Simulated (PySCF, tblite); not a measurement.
# C₉H₆FN: diradical character

What do calculations give for the diradical character of C₉H₆FN (`Fc1cnc2ccccc2c1`)?

Programs: tblite 0.8.0 and PySCF 2.14.0, with routines of our own; each step states its level. All values are computed. Atoms count from 0.

## (1) The system as given

17 atoms, charge 0, high-spin multiplicity 1; geometry from: distance geometry.

## (2) Geometry optimisation with GFN2-xTB, multiplicity 1

The job: settings as JSON, then the geometry in Å.

```
{"job": {"kind": "relax", "method": "GFN2-xTB"}, "charge": 0, "multiplicity": 1}
F     -3.690000    -0.746600    -0.252700
C     -2.456100    -0.217000    -0.083100
C     -2.327200     1.097900     0.317300
N     -1.078000     1.581900     0.473000
C     -0.006700     0.800200     0.243000
C      1.256400     1.331200     0.413200
C      2.363300     0.540500     0.180700
C      2.282900    -0.778500    -0.220500
C      1.014100    -1.295500    -0.386500
C     -0.114500    -0.520900    -0.159000
C     -1.379700    -1.044900    -0.327100
H     -3.195900     1.728900     0.502900
H      1.321000     2.363600     0.727200
H      3.359800     0.951700     0.312700
H      3.173400    -1.389000    -0.399800
H      0.952700    -2.327900    -0.700500
H     -1.475500    -2.075700    -0.640900
```

On the command line:

```sh
$ OMP_NUM_THREADS=1 python exch_run.py task.json out
```

The driver reads the jobs from task.json and runs them one after another.

What it wrote:

```text
step      E/eV     max force
  0    -815.33992    2.074
  1    -815.50531    1.162
  2    -815.55923    0.489
  3    -815.59301    0.402
  4    -815.61826    0.461
  5    -815.63044    0.376
  6    -815.63993    0.264
  7    -815.64513    0.186
  8    -815.64731    0.097
  9    -815.64814    0.072
 10    -815.64885    0.083
 11    -815.64962    0.083
 12    -815.65028    0.065
 13    -815.65084    0.068
 14    -815.65128    0.061
 15    -815.65160    0.044
 16    -815.65181    0.037
 17    -815.65194    0.024
 18    -815.65202    0.020
 19    -815.65206    0.015
```

Along the way:

| step | energy from step 0 (eV) | largest force (eV/Å) |
| --- | --- | --- |
| 0 | 0.0000 | 2.0744 |
| 1 | -0.1654 | 1.1617 |
| 2 | -0.2193 | 0.4888 |
| 3 | -0.2531 | 0.4021 |
| 4 | -0.2783 | 0.4606 |
| 5 | -0.2905 | 0.3758 |
| 6 | -0.3000 | 0.2645 |
| 7 | -0.3052 | 0.1855 |
| 8 | -0.3074 | 0.0975 |
| 9 | -0.3082 | 0.0722 |
| 10 | -0.3089 | 0.0828 |
| 11 | -0.3097 | 0.0832 |
| 12 | -0.3104 | 0.0655 |
| 13 | -0.3109 | 0.0681 |
| 14 | -0.3114 | 0.0615 |
| 15 | -0.3117 | 0.0437 |
| 16 | -0.3119 | 0.0370 |
| 17 | -0.3120 | 0.0242 |
| 18 | -0.3121 | 0.0197 |
| 19 | -0.3121 | 0.0146 |

Close pairs (by a distance rule), those that changed most:

| bond | before (Å) | after (Å) | change (Å) |
| --- | --- | --- | --- |
| C2–N3 | 1.349 | 1.300 | -0.048 |
| C4–C9 | 1.385 | 1.424 | +0.039 |
| C9–C10 | 1.380 | 1.410 | +0.031 |
| C4–C5 | 1.381 | 1.410 | +0.029 |
| C1–C2 | 1.381 | 1.407 | +0.026 |
| C6–C7 | 1.381 | 1.404 | +0.023 |
| C8–C9 | 1.388 | 1.409 | +0.022 |
| C7–H14 | 1.094 | 1.080 | -0.015 |

The end geometry stands in the next job.

## (3) Geometry optimisation at PBE0-D3(BJ)/def2-SVP, multiplicity 1

The job: settings as JSON, then the geometry in Å.

```
{"job": {"kind": "geom", "xc": "PBE0", "basis": "def2-SVP", "d3": "d3bj", "grid": 1, "mult": 1}, "charge": 0, "multiplicity": 1}
F     -3.747250    -0.701439    -0.247851
C     -2.482841    -0.257741    -0.100135
C     -2.273644     1.072941     0.305978
N     -1.084773     1.574022     0.468922
C     -0.007384     0.794465     0.241523
C      1.277301     1.348713     0.417495
C      2.391314     0.588923     0.192341
C      2.275038    -0.750977    -0.212280
C      1.043864    -1.318773    -0.389273
C     -0.125491    -0.563435    -0.170467
C     -1.423880    -1.087192    -0.340765
H     -3.119182     1.720809     0.494198
H      1.345119     2.378636     0.730297
H      3.374073     1.015769     0.325619
H      3.169660    -1.331368    -0.382899
H      0.947252    -2.349419    -0.698818
H     -1.573170    -2.109974    -0.653806
```

What it wrote:

```text
step   0  E = -500.25521749  max force = 0.015593
step   1  E = -500.25671000  max force = 0.007042
step   2  E = -500.25659383  max force = 0.005976
step   3  E = -500.25684214  max force = 0.001276
step   4  E = -500.25684991  max force = 0.001619
step   5  E = -500.25685684  max force = 0.000788
step   6  E = -500.25686094  max force = 0.000321
optimisation converged
```

It took 5.9 min on 1 thread of Intel Xeon at 2.50GHz, shared host; peak memory 0.72 GiB.

Step by step: (the energy doesn't fall at every step)

| step | energy from step 0 (eV) | largest force component (eV/Å) |
| --- | --- | --- |
| 0 | 0.0000 | 0.8018 |
| 1 | -0.0406 | 0.3621 |
| 2 | -0.0375 | 0.3073 |
| 3 | -0.0442 | 0.0656 |
| 4 | -0.0444 | 0.0833 |
| 5 | -0.0446 | 0.0405 |
| 6 | -0.0447 | 0.0165 |

Close pairs (by a distance rule), those that changed most:

| bond | before (Å) | after (Å) | change (Å) |
| --- | --- | --- | --- |
| F0–C1 | 1.348 | 1.329 | -0.019 |
| C2–H11 | 1.082 | 1.097 | +0.015 |
| C5–H12 | 1.079 | 1.091 | +0.013 |
| C6–H13 | 1.080 | 1.092 | +0.013 |
| C7–H14 | 1.080 | 1.092 | +0.013 |
| C8–H15 | 1.080 | 1.093 | +0.012 |
| C10–H16 | 1.080 | 1.092 | +0.012 |
| C6–C7 | 1.404 | 1.415 | +0.010 |

The next job starts from the end point, and lists it.

| at the end point | value |
| --- | --- |
| point group (found at 0.08 Å tolerance) | Cs |
| dipole moment (D) | n/a |

## (4) Relaxing the molecule at PBE0-D3(BJ)/def2-SVP, multiplicity 3

The job: settings as JSON, then the geometry in Å.

```
{"job": {"kind": "geom", "xc": "PBE0", "basis": "def2-SVP", "d3": "d3bj", "grid": 1, "mult": 3, "from_first": true}, "charge": 0, "multiplicity": 3}
F     -3.743176    -0.711749    -0.199164
C     -2.493545    -0.275409    -0.079611
C     -2.285324     1.066640     0.318280
N     -1.094507     1.582828     0.469123
C     -0.010046     0.801546     0.235176
C      1.281445     1.361377     0.406713
C      2.406490     0.604138     0.181726
C      2.289614    -0.745323    -0.227062
C      1.051372    -1.317985    -0.402912
C     -0.126810    -0.563222    -0.175606
C     -1.429445    -1.097352    -0.332035
H     -3.160507     1.699960     0.508198
H      1.337885     2.404758     0.722085
H      3.397867     1.042278     0.318038
H      3.192104    -1.335340    -0.402968
H      0.959528    -2.360469    -0.717897
H     -1.586939    -2.132715    -0.642004
```

What it wrote:

```text
step   0  E = -500.13886981  max force = 0.069659
step   1  E = -500.15231747  max force = 0.023124
step   2  E = -500.15005090  max force = 0.031847
step   3  E = -500.15569845  max force = 0.005719
step   4  E = -500.15584775  max force = 0.003453
step   5  E = -500.15586513  max force = 0.003355
step   6  E = -500.15593382  max force = 0.001709
step   7  E = -500.15593613  max force = 0.000994
step   8  E = -500.15594535  max force = 0.000452
step   9  E = -500.15594780  max force = 0.000262
optimisation converged
```

Wall time 13 min (1 thread of Intel Xeon at 2.50GHz, shared host); peak memory 0.76 GiB.

The steps of the relaxation: (the energy doesn't fall at every step)

| step | energy from step 0 (eV) | largest force component (eV/Å) |
| --- | --- | --- |
| 0 | 0.0000 | 3.5820 |
| 1 | -0.3659 | 1.1891 |
| 2 | -0.3043 | 1.6376 |
| 3 | -0.4579 | 0.2941 |
| 4 | -0.4620 | 0.1776 |
| 5 | -0.4625 | 0.1725 |
| 6 | -0.4643 | 0.0879 |
| 7 | -0.4644 | 0.0511 |
| 8 | -0.4646 | 0.0232 |
| 9 | -0.4647 | 0.0135 |

Close pairs (by a distance rule), those that changed most:

| bond | before (Å) | after (Å) | change (Å) |
| --- | --- | --- | --- |
| C7–C8 | 1.376 | 1.448 | +0.072 |
| C5–C6 | 1.375 | 1.444 | +0.069 |
| C2–N3 | 1.307 | 1.364 | +0.057 |
| C6–C7 | 1.415 | 1.358 | -0.057 |
| C1–C10 | 1.368 | 1.424 | +0.056 |
| C1–C2 | 1.415 | 1.366 | -0.049 |
| N3–C4 | 1.357 | 1.332 | -0.025 |
| C9–C10 | 1.417 | 1.398 | -0.019 |

Final coordinates:

```xyz
17

F    -3.7590   -0.7334   -0.1729
C    -2.5335   -0.2381   -0.0450
C    -2.3363    1.0587    0.3359
N    -1.0855    1.5842    0.4774
C    -0.0295    0.8094    0.2372
C     1.2749    1.3583    0.3909
C     2.4617    0.5724    0.1474
C     2.3504   -0.7239   -0.2410
C     1.0400   -1.3163   -0.4085
C    -0.1441   -0.5733   -0.1743
C    -1.4318   -1.0988   -0.3160
H    -3.1890    1.7121    0.5395
H     1.3430    2.4016    0.7026
H     3.4418    1.0354    0.2799
H     3.2362   -1.3333   -0.4301
H     0.9560   -2.3598   -0.7210
H    -1.6096   -2.1311   -0.6220
```

| at the end point | value |
| --- | --- |
| point group (found at 0.08 Å tolerance) | Cs |
| dipole moment (D) | n/a |
| ⟨S²⟩ | 2.030 |

## (5) Diradical character (C₉H₆FN (triplet)): CASSCF and SC-NEVPT2/def2-SVP (4,4), geometry of multiplicity 1

Settings changed since step 4:

```diff
@@ -1,2 +1,2 @@
-{"job": {"kind": "geom", "xc": "PBE0", "basis": "def2-SVP", "d3": "d3bj", "grid": 1, "mult": 3, "from_first": true}, "charge": 0, "multiplicity": 3}
+{"job": {"kind": "cas", "basis": "def2-SVP", "active": "natural", "max": 4}, "charge": 0, "high_spin_multiplicity": 3}
 F     -3.743176    -0.711749    -0.199164
```

Method: CASSCF and SC-NEVPT2/def2-SVP spin states, gas phase.

What it wrote:

```text
start orbitals: natural orbitals of the high-spin HF determinant (converged)
active space: 4 electrons in 4 orbitals, 36 closed; orbitals optimised for multiplicities 3 1
macro   0  E = -497.7392634441  dE =  0.000e+00  |g| = 1.934e-01
macro   1  E = -497.7503300512  dE = -1.107e-02  |g| = 9.154e-02
macro   2  E = -497.7542697031  dE = -3.940e-03  |g| = 4.796e-02
macro   3  E = -497.7559401866  dE = -1.670e-03  |g| = 4.018e-02
macro   4  E = -497.7577965195  dE = -1.856e-03  |g| = 2.304e-01
macro   5  E = -497.7610644497  dE = -3.268e-03  |g| = 1.411e-01
macro   6  E = -497.7635617541  dE = -2.497e-03  |g| = 1.662e-01
macro   7  E = -497.7640436072  dE = -4.819e-04  |g| = 1.860e-01
macro   8  E = -497.7700759833  dE = -6.032e-03  |g| = 9.606e-02
macro   9  E = -497.7711799443  dE = -1.104e-03  |g| = 2.908e-02
macro  10  E = -497.7714629814  dE = -2.830e-04  |g| = 1.493e-02
macro  11  E = -497.7718053191  dE = -3.423e-04  |g| = 1.620e-02
...
macro  30  E = -497.7740295905  dE = -4.912e-05  |g| = 5.837e-03
macro  31  E = -497.7740598928  dE = -3.030e-05  |g| = 4.456e-03
macro  32  E = -497.7740703936  dE = -1.050e-05  |g| = 3.026e-03
macro  33  E = -497.7740743017  dE = -3.908e-06  |g| = 1.629e-03
macro  34  E = -497.7740769535  dE = -2.652e-06  |g| = 1.197e-03
macro  35  E = -497.7740776755  dE = -7.220e-07  |g| = 8.464e-04
macro  36  E = -497.7740783565  dE = -6.810e-07  |g| = 6.251e-04
macro  37  E = -497.7740786054  dE = -2.489e-07  |g| = 5.162e-04
macro  38  E = -497.7740787866  dE = -1.812e-07  |g| = 3.359e-04
macro  39  E = -497.7740788707  dE = -8.415e-08  |g| = 2.317e-04
CASSCF converged, mean energy = -497.7740788707
2S+1 = 3  root 0  E(CAS) = -497.70462024  E(NEVPT2) = -499.17581497  occupations 1.892 1.064 0.937 0.107
2S+1 = 3  root 1  E(CAS) = -497.64630407  E(NEVPT2) = -499.12194877  occupations 1.741 1.205 0.797 0.257
2S+1 = 1  root 0  E(CAS) = -497.84353750  E(NEVPT2) = -499.30945025  occupations 1.953 1.922 0.079 0.045
2S+1 = 1  root 1  E(CAS) = -497.55596068  E(NEVPT2) = -499.14791725  occupations 1.969 1.050 0.959 0.022
2S+1 = 1  root 2  E(CAS) = -497.50872194  E(NEVPT2) = -499.01370293  occupations 1.651 1.294 0.723 0.332
D(spin-spin) = -0.0929 cm-1, E/D = 0.225
D(spin-orbit) = 0.0000 cm-1, D(total) = -0.0929 cm-1, E/D = 0.225
```

Wall time 92 s (1 thread of Intel Xeon at 2.50GHz, shared host); peak memory 0.53 GiB.

Key values:

| quantity | value |
| --- | --- |
| low less high spin (NEVPT2) | -83.9 kcal/mol |
| diradical index y0 | 0.08 |
| zero-field D | -0.093 cm⁻¹ |

Mulliken spin populations of the high-spin state:

F0 0.01; C1 0.20; C2 0.04; N3 0.09; C4 0.02; C5 0.58; C6 0.21; C7 0.10; C8 0.53; C9 0.04; C10 0.17; H11 0.00; H12 0.00; H13 0.00; H14 0.00; H15 0.00; H16 0.00

## (6) Diradical character (C₉H₆FN (triplet)): CASSCF and SC-NEVPT2/def2-SVP (8,8), geometry of multiplicity 1

Settings changed since step 5:

```diff
@@ -1,2 +1,2 @@
-{"job": {"kind": "cas", "basis": "def2-SVP", "active": "natural", "max": 4}, "charge": 0, "high_spin_multiplicity": 3}
+{"job": {"kind": "cas", "basis": "def2-SVP", "active": "natural", "max": 8}, "charge": 0, "high_spin_multiplicity": 3}
 F     -3.743176    -0.711749    -0.199164
```

With the program's defaults for keys left out, this is: CASSCF and SC-NEVPT2/def2-SVP spin states, gas phase.

What it wrote:

```text
start orbitals: natural orbitals of the high-spin HF determinant (converged)
active space: 8 electrons in 8 orbitals, 34 closed; orbitals optimised for multiplicities 3 1
macro   0  E = -497.8080820588  dE =  0.000e+00  |g| = 1.739e-01
macro   1  E = -497.8271363336  dE = -1.905e-02  |g| = 8.831e-02
macro   2  E = -497.8359375385  dE = -8.801e-03  |g| = 1.046e-01
macro   3  E = -497.8386058966  dE = -2.668e-03  |g| = 5.635e-02
macro   4  E = -497.8400762439  dE = -1.470e-03  |g| = 3.484e-02
macro   5  E = -497.8410763923  dE = -1.000e-03  |g| = 2.586e-02
macro   6  E = -497.8418592762  dE = -7.829e-04  |g| = 2.445e-02
macro   7  E = -497.8421701769  dE = -3.109e-04  |g| = 1.919e-02
macro   8  E = -497.8423052645  dE = -1.351e-04  |g| = 9.100e-03
macro   9  E = -497.8424212441  dE = -1.160e-04  |g| = 1.104e-02
macro  10  E = -497.8426806300  dE = -2.594e-04  |g| = 2.959e-02
macro  11  E = -497.8406048715  step rejected
...
macro  36  E = -497.8473043758  dE = -3.551e-04  |g| = 2.787e-02
macro  37  E = -497.8476718958  dE = -3.675e-04  |g| = 1.505e-02
macro  38  E = -497.8478541010  dE = -1.822e-04  |g| = 1.277e-02
macro  39  E = -497.8479106718  dE = -5.657e-05  |g| = 9.317e-03
macro  40  E = -497.8479608957  dE = -5.022e-05  |g| = 6.060e-03
macro  41  E = -497.8479771973  dE = -1.630e-05  |g| = 4.271e-03
macro  42  E = -497.8479842414  dE = -7.044e-06  |g| = 2.028e-03
macro  43  E = -497.8479852878  dE = -1.046e-06  |g| = 8.363e-04
macro  44  E = -497.8479854386  dE = -1.509e-07  |g| = 3.381e-04
macro  45  E = -497.8479854636  dE = -2.496e-08  |g| = 1.858e-04
CASSCF converged, mean energy = -497.8479854636
2S+1 = 3  root 0  E(CAS) = -497.78568438  E(NEVPT2) = -499.17340942  occupations 1.930 1.888 1.812 1.151 0.851 0.188 0.115 0.065
2S+1 = 3  root 1  E(CAS) = -497.73781536  occupations 1.926 1.890 1.559 1.360 0.660 0.426 0.114 0.065
2S+1 = 1  root 0  E(CAS) = -497.91028654  E(NEVPT2) = -499.30886293  occupations 1.959 1.933 1.912 1.880 0.123 0.088 0.068 0.038
2S+1 = 1  root 1  E(CAS) = -497.73300861  occupations 1.910 1.879 1.512 1.398 0.627 0.478 0.111 0.084
2S+1 = 1  root 2  E(CAS) = -497.65658482  occupations 1.928 1.858 1.846 1.186 0.837 0.162 0.133 0.049
D(spin-spin) = -0.1346 cm-1, E/D = 0.269
D(spin-orbit) = 0.0000 cm-1, D(total) = -0.1346 cm-1, E/D = 0.269
```

Run time: 70 s. Hardware: 1 thread of Intel Xeon at 2.50GHz, shared host; peak memory 0.56 GiB.

Key values:

| quantity | value |
| --- | --- |
| low less high spin (NEVPT2) | -85.0 kcal/mol |
| diradical index y0 | 0.12 |
| zero-field D | -0.135 cm⁻¹ |

(Part 1 of 3 ends here.)
